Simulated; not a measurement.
**TaW2: one candidate of a structure search**

Where does this trial cell of TaW2 go when cell and atoms are let free?

Program: an electronic-structure code. Level of theory: DFT PBE, scalar-relativistic, plane waves, PAW. These are calculated values, not measurements.

## Step 1: The starting structure

It takes space group Fm-3m (No. 225, cubic). The conventional cell has a = 5.612 Å, b = 5.612 Å, c = 5.612 Å, α = 90.00°, β = 90.00°, γ = 90.00°. Ta (site symmetry m-3m) is surrounded by 8 W at 2.43 Å. Around W (site symmetry -43m) lie 4 Ta at 2.43 Å.

Structure file:

```
Ta W
1.0
     0.00000    2.80594    2.80594
     2.80594    0.00000    2.80594
     2.80594    2.80594    0.00000
Ta W
1 2
Direct
  0.00000 0.00000 0.00000
  0.75000 0.75000 0.75000
  0.25000 0.25000 0.25000
```

The cell is invented: species swapped into a database cell of GdH2 (Fm-3m, No. 225), with Ta on the Gd sites and W on the H sites. Its size is a rough estimate.

## Step 2: The guess as it stands, on a coarse mesh

Input file input.yaml:

```yaml
crystal:
  lattice:
    - [0.0, 2.80593984, 2.80593984]
    - [2.80593984, 0.0, 2.80593984]
    - [2.80593984, 2.80593984, 0.0]
  atoms:
    - { symbol: Ta, position: [0.0, 0.0, 0.0] }
    - { symbol: W, position: [0.75, 0.75, 0.75] }
    - { symbol: W, position: [0.25, 0.25, 0.25] }
basis:
  ecutwfc: 420
kpoints:
  mp_grid: { grid: [6, 6, 6] }
hamiltonian:
  xc: pbe
scf:
  occupations: { method: gaussian, width: 0.1 }
  lower_state_search: "off"
output:
  forces: true
  stress: true
  eigenvalues: true
```

Started as:

```sh
$ dft run input.yaml --threads 1 --pin off --max-ram 2560MiB --backend cpu --events-out ev --progress --plain --runs-dir out
```

Further runs follow: a loose first relaxation; final relaxation.

Q: Predict the outcome of this session. Wanted: conventional cell; volume; energy over the elements; gap on the mesh.

As calculated:

| quantity | value |
| --- | --- |
| symmetry at the end (tolerance 0.05 Å) | space group Fm-3m (No. 225) |
| conventional cell | a = 6.219 Å, b = 6.219 Å, c = 6.219 Å, α = 90.00°, β = 90.00°, γ = 90.00° |
| volume | 20.04 Å³/atom |
| energy over the elements | +1.24 eV/atom |
| gap on the mesh | none (metal) |

In words: The space group Fm-3m (No. 225) is kept, and the volume per atom grows by 36.1 % from the first guess. With a positive formation energy it can't be a ground state. No finished test with a distortion of lower symmetry is shown, so the end may be a saddle point. Spin-orbit coupling is left out for Ta, W.

Wall time of the runs with 3 atoms in the input, where recorded: PBE single point, 3.1 s; PBE cell relaxation (2 runs), 17 to 64 s each. They ran on one thread of AMD EPYC (Zen 3). Each time covers all that its run computed. The hosts were shared, so the times are rough. The program was a development build.
